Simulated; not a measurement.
**CH2NSn (SMILES N#[C][SnH2]): UHF/def2-SVPD (core potential)**

Aim: the energy change on altering one bond length of CH2NSn at UHF/def2-SVPD (core potential), from 2 runs. 

The calculation is run with an electronic-structure code.

60 further runs of the same task are left out: 60 set aside as unsound or not needed. Runs told in other sessions of the task aren't counted.

## 1. The structure to begin with

CH2NSn: 5 atoms, total charge 0, spin state doublet. As SMILES, `N#[C][SnH2]`. Geometry: relaxed at PBE0-D4/def2-TZVP.

Bond lengths: N1–C2 1.154 Å, C2–Sn3 2.115 Å, Sn3–H4 1.710 Å, Sn3–H5 1.710 Å. Angles: N1–C2–Sn3 175.8°, C2–Sn3–H4 105.7°, C2–Sn3–H5 105.7°, H4–Sn3–H5 113.6°.

## 2. The energy at UHF/def2-SVPD (core potential)

job.yaml

```yaml
crystal:
  periodic: [false, false, false]
  atoms:
    - {symbol: "N", position_ang: [0.833800, -1.535700, 1.665600]}
    - {symbol: C, position_ang: [0.506000, -0.851500, 0.796000]}
    - {symbol: Sn, position_ang: [0.009600, 0.331100, -0.886300]}
    - {symbol: H, position_ang: [-1.648500, 0.038200, -1.184000]}
    - {symbol: H, position_ang: [0.349000, 1.944400, -0.432600]}
basis:
  gaussian: {orbitals: def2-SVPD}
accuracy: high
hamiltonian: {xc: hf}
output: {orbitals: {seedname: orbitals}}
magnetization: {spin_polarized: true, initial_magnetization: 1}
total_charge: 0
```

Launch:

```
$ dft run job.yaml --threads 1 --pin off --max-ram 3480MiB --events-out events.jsonl --progress --plain --runs-dir runs
```

Log:

```text
Warning: RAYON_NUM_THREADS=1 ignored (pool sized by the plan → 1); use --threads N
Functional definition: HF
  name "HF"
  exchange = exact_x
  correlation = 0
1938 factors; integrals over basis functions are off by at most 2.8e-9 eV
mean field evaluation 1: about -8342.8172 eV, gradient 2.1e1 eV
mean field evaluation 2: about -8342.9201 eV, gradient 2.1e1 eV
mean field evaluation 4: about -8345.8783 eV, gradient 2.7e0 eV
mean field evaluation 8: about -8345.9798 eV, gradient 1.5e-1 eV
mean field evaluation 16: about -8345.9826 eV, gradient 1.0e-7 eV
mean field evaluation 32: about -8345.3882 eV, gradient 3.0e0 eV
mean field evaluation 64: about -8329.8782 eV, gradient 3.0e1 eV
mean field -8345.98258725 eV, -306.7092029712 hartree, gradient 2.2e-8 eV, S^2 0.771805; 0 other end points of the search recorded, 0 dependent functions left out
reference -8345.98258725 eV, -306.7092029712 hartree; 19, 18 occupied and 69, 70 virtual orbitals, 1938 factors
Total energy: -8345.98258725 eV, -306.7092029712 hartree
```

It took 5.7 s on 1 thread of Arm Neoverse V2, shared host; peak memory 0.32 GiB.

## 3. The distorted shape

input.yaml

```yaml
crystal:
  periodic: [false, false, false]
  atoms:
    - {symbol: "N", position_ang: [1.331276, -1.447822, 1.754918]}
    - {symbol: C, position_ang: [1.003476, -0.763622, 0.885318]}
    - {symbol: Sn, position_ang: [0.507076, 0.418978, -0.796982]}
    - {symbol: H, position_ang: [-1.648500, 0.038200, -1.184000]}
    - {symbol: H, position_ang: [0.846476, 2.032278, -0.343282]}
basis:
  gaussian: {orbitals: def2-SVPD}
magnetization: {spin_polarized: true, initial_magnetization: 1}
hamiltonian: {xc: hf}
accuracy: high
output: {orbitals: {seedname: orbitals}}
```

Launch:

```
$ dft run input.yaml --threads 1 --pin off --max-ram 3480MiB --events-out events.jsonl --progress --plain --runs-dir runs
```

Log, shortened:

```text
Warning: RAYON_NUM_THREADS=1 ignored (pool sized by the plan → 1); use --threads N
[... 2 set-up lines as earlier in the session ...]
[...]
1944 factors; integrals over basis functions are off by at most 3.2e-9 eV
[...]
mean field -8344.96195311 eV, -306.6716953584 hartree, gradient 2.8e-8 eV, S^2 0.846372; 2 other end points of the search recorded, 0 dependent functions left out
reference -8344.96195311 eV, -306.6716953584 hartree; 19, 18 occupied and 69, 70 virtual orbitals, 1944 factors
Total energy: -8344.96195311 eV, -306.6716953584 hartree
```

Run time: 9 s. Hardware: 1 thread of Arm Neoverse V2, shared host; peak memory 0.31 GiB.

## 4. Results

Level: UHF/def2-SVPD (core potential).

| quantity | value |
| --- | --- |
| first shape: total energy | -306.70920 Eh |
| first shape: HOMO energy (highest over α and β) | -9.66 eV |
| first shape: LUMO energy (lowest over α and β) | -0.44 eV |
| first shape: ⟨S²⟩ | 0.772 |
| distorted shape: total energy | -306.67170 Eh |
| distorted shape: HOMO energy (highest over α and β) | -9.85 eV |
| distorted shape: LUMO energy (lowest over α and β) | -0.76 eV |
| distorted shape: ⟨S²⟩ | 0.846 |
| energy change with the Sn3–H4 bond stretched from 1.710 to 2.223 Å | 1.021 eV |

With the Sn3–H4 bond stretched from 1.710 to 2.223 Å the energy rises by 1.02 eV (24 kcal/mol). The first shape isn't relaxed at this level, so the change isn't measured from a minimum.
